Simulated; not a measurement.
# ScZnH2: a trial structure relaxed, part 2 of 2

Aim: relax a trial structure of ScZnH2 and see where it ends.

DFT PBE, scalar-relativistic, plane waves, PAW. The steps go on from the part before.

## (5) Full relaxation

The end of the coarse run is made exact in the group found at a tolerance of 0.06 Å and reduced to its primitive cell.

Input file input.yaml:

```yaml
crystal:
  lattice:
    - [3.7432575109, 0.0, 0.0]
    - [0.0, 3.7432575109, 0.0]
    - [0.0, 0.0, 2.9155250347]
  atoms:
    - { symbol: Sc, position: [0.5, 0.5, 0.5] }
    - { symbol: Zn, position: [0.0, 0.0, 0.0] }
    - { symbol: H, position: [0.5, 0.0, 0.0] }
    - { symbol: H, position: [0.0, 0.5, 0.0] }
basis:
  ecutwfc: 420
kpoints:
  mp_grid: { grid: [12, 12, 16] }
hamiltonian:
  xc: pbe
scf:
  occupations: { method: gaussian, width: 0.1 }
output:
  forces: true
  stress: true
  eigenvalues: true
relax:
  adjacent_minimum: "off"
  f_tol: 0.01
  max_steps: 80
  cell: { stress_tol: 0.05 }
```

The run is started by

```console
> dft run input.yaml --threads 1 --pin off --max-ram 2048MiB --backend cpu --events-out ev --progress --plain --runs-dir out
```

The log of the run (excerpt; [...] marks lines left out):

```text
Warning: RAYON_NUM_THREADS=1 ignored (pool sized by the plan → 1); use --threads N
[...]
Pseudopotentials: kind: paw
Pseudopotential: Sc, paw, valence charge 11, recommended cutoff 420 eV (normal), Sc.paw
Pseudopotential: Zn, paw, valence charge 12, recommended cutoff 420 eV (normal), Zn.paw
Pseudopotential: H, paw, valence charge 1, recommended cutoff 420 eV (normal), H.paw
Functional definition: PBE
[...]
Crystal: 4 atoms, lattice volume = 40.852 Å³
Basis set: ecut = 420 eV, 777 PW (Γ), exchange–correlation on 54×54×40 points (8 copies of the dense FFT grid, shifted against one another)
Bands: 17, of which v1, the nominal top of the filled ones, is band 13 counted from 1 (12 counted from 0)
Symmetry: 16 space group operations
Space group: P4/mmm (ITA 123), of the structure as read, at distance tolerance 3.4e-5 Å
k-points: 252 of 2304
[...]
        0.000000       0.000000      -0.006467
  P = ⅓ Tr σ = 0.0058 GPa (0.058 kbar)
--- Band table (eV; the first three rows and the last of 252) ---
  k-point 0: bands = ["-38.5325", "-17.2414", "-17.2414", "-16.7608", "0.2441", "2.1086", "2.9485", "3.1702", "3.4344", "3.4344", "7.5422", "10.3927", "12.5430", "12.5430", "13.0327", "14.2999", "14.2999"]
[...]
--- Relaxed structure (3 steps of the walk, 3 accepted, 1 SCFs on fresh bases) ---
  F+E_penalty+E_count = -5486.96150031 eV   max|allowed force component| = 5.640e-29 eV/Å   (the final SCF, on the basis selected at the relaxed cell)
  cell:  # Å, volume = 40.6155 Å³
    - [3.7468483636160257, -3.924816900356467e-35, 0.0]
    - [-3.924816900356467e-35, 3.7468483636160257, 0.0]
    - [0.0, 0.0, 2.89307493285639]
  atoms:
    - { symbol: Sc, position: [0.5000000000000001, 0.5000000000000001, 0.5] }
    - { symbol: Zn, position: [-1.0591596583747102e-34, 8.139652023562763e-36, 0.0] }
    - { symbol: H, position: [0.5000000000000001, -1.909301091946822e-36, 0.0] }
    - { symbol: H, position: [-4.4818330895172743e-35, 0.5000000000000001, 0.0] }
```

Wall time 35 s (1 thread of Arm Neoverse V2, shared host); peak memory 0.46 GiB.

The steps of the relaxation:

| step | E - E(step 1) (eV/cell) | largest force component (eV/Å) | pressure (GPa) | volume (Å³) |
| --- | --- | --- | --- | --- |
| 1 | 0.0000 | 0.0000 | -0.42 | 40.85 |
| 2 | -0.0012 | 0.0000 | 0.37 | 40.44 |
| 3 | -0.0012 | 0.0000 | 0.01 | 40.62 |
| 4 | -0.0010 | 0.0000 | 0.01 | 40.62 |

Step 1 is the start. Step 4 repeats the geometry before it on a plane-wave basis chosen anew for that cell, so its energy need not be comparable with the rows above.

|  | before | after | change |
| --- | --- | --- | --- |
| a (Å) | 3.743 | 3.747 | +0.1 % |
| b (Å) | 3.743 | 3.747 | +0.1 % |
| c (Å) | 2.916 | 2.893 | -0.8 % |
| volume (Å³/atom) | 10.21 | 10.15 | -0.6 % |
| shortest distance (Å) | 1.872 | 1.873 | +0.1 % |
| space group (0.01 Å) | P4/mmm | P4/mmm | same |

Forces and stress were held to the start's 16 operations: a distortion of lower symmetry was not tested.

## (6) Variant: dispersion d3bj

input.yaml: that of step 5 with these lines changed.

```diff
@@ -16,2 +16,3 @@
   xc: pbe
+  dispersion: d3bj
 scf:
@@ -20,4 +21,4 @@
   forces: true
+  eigenvalues: true
   stress: true
-  eigenvalues: true
 relax:
```

The run is started by

```console
> dft run input.yaml --threads 1 --pin off --max-ram 2048MiB --backend cpu --events-out ev --progress --plain --runs-dir out
```

The log of the run (excerpt; [...] marks lines left out):

```text
Warning: RAYON_NUM_THREADS=1 ignored (pool sized by the plan → 1); use --threads N
[...]
[... 5 set-up lines as earlier in the session ...]
[...]
Crystal: 4 atoms, lattice volume = 40.852 Å³
Basis set: ecut = 420 eV, 777 PW (Γ), exchange–correlation on 54×54×40 points (8 copies of the dense FFT grid, shifted against one another)
Bands: 17, of which v1, the nominal top of the filled ones, is band 13 counted from 1 (12 counted from 0)
[... 2 set-up lines as earlier in the session ...]
k-points: 252 of 2304
[...]
        0.000000      -0.002992       0.000000
        0.000000       0.000000      -0.001718
  P = ⅓ Tr σ = -0.0026 GPa (-0.026 kbar)
--- Band table (eV; the first three rows and the last of 252) ---
  k-point 0: bands = ["-37.6785", "-16.3948", "-16.3948", "-15.8519", "0.6229", "2.5740", "3.4813", "3.7446", "4.0467", "4.0467", "8.1635", "11.0679", "13.2701", "13.2701", "13.8475", "15.2494", "15.2494"]
[...]
--- Relaxed structure (5 steps of the walk, 5 accepted, 2 SCFs on fresh bases) ---
  F+E_penalty+E_count = -5488.05484811 eV   max|allowed force component| = 4.795e-30 eV/Å   (the final SCF, on the basis selected at the relaxed cell)
  cell:  # Å, volume = 38.5528 Å³
    - [3.692919526293789, -6.275618689632477e-34, 0.0]
    - [-6.275618689632477e-34, 3.692919526293789, 0.0]
    - [0.0, 0.0, 2.826936992778999]
  atoms:
    - { symbol: Sc, position: [0.5, 0.5, 0.5] }
    - { symbol: Zn, position: [-1.6461723949150508e-33, -1.0287615752002935e-34, 0.0] }
    - { symbol: H, position: [0.5, -1.0287615752002933e-34, 0.0] }
    - { symbol: H, position: [-4.11444964420994e-34, 0.5, 0.0] }
```

Run time: 60 s. Hardware: 1 thread of Arm Neoverse V2, shared host; peak memory 0.46 GiB.

```tsv
run	ending	energy change	pressure (GPa)	gap (eV)	force (eV/Å)	cycles	time
step 5	converged	0	0.0	0.00	0.00	-	35 s
variant	converged	-273.3 meV/atom (offset of the dispersion model)	0.0	0.00	0.00	-	60 s
```

Changing the dispersion term moves the energy by -273.3 meV/atom, and the final volume goes from 40.62 to 38.55 Å³. The dispersion term adds attraction between atoms. Cost: 60 s against 35 s.

## (7) Results

The summary covers parts 1 to 2. Changes of volume or cell count from the first structure of part 1.

```
                                                              quantity                                                                      value
                                symmetry at the end (tolerance 0.05 Å)                                               space group P4/mmm (No. 123)
                                                     conventional cell  a = 3.747 Å, b = 3.747 Å, c = 2.893 Å, α = 90.00°, β = 90.00°, γ = 90.00°
                                                                volume                                                              10.15 Å³/atom
energy over the elements (uncorrected; H, N, O, F and Cl as molecules)                                                              -0.09 eV/atom
                                                       gap on the mesh                                                               none (metal)
```

The space group P4/mmm (No. 123) is kept, and the volume per atom shrinks by 14.3 % from the first guess. A negative formation energy is needed for stability but isn't enough; other structures and compounds were not set against it here. No finished test with a distortion of lower symmetry is shown, so the end may be a saddle point.
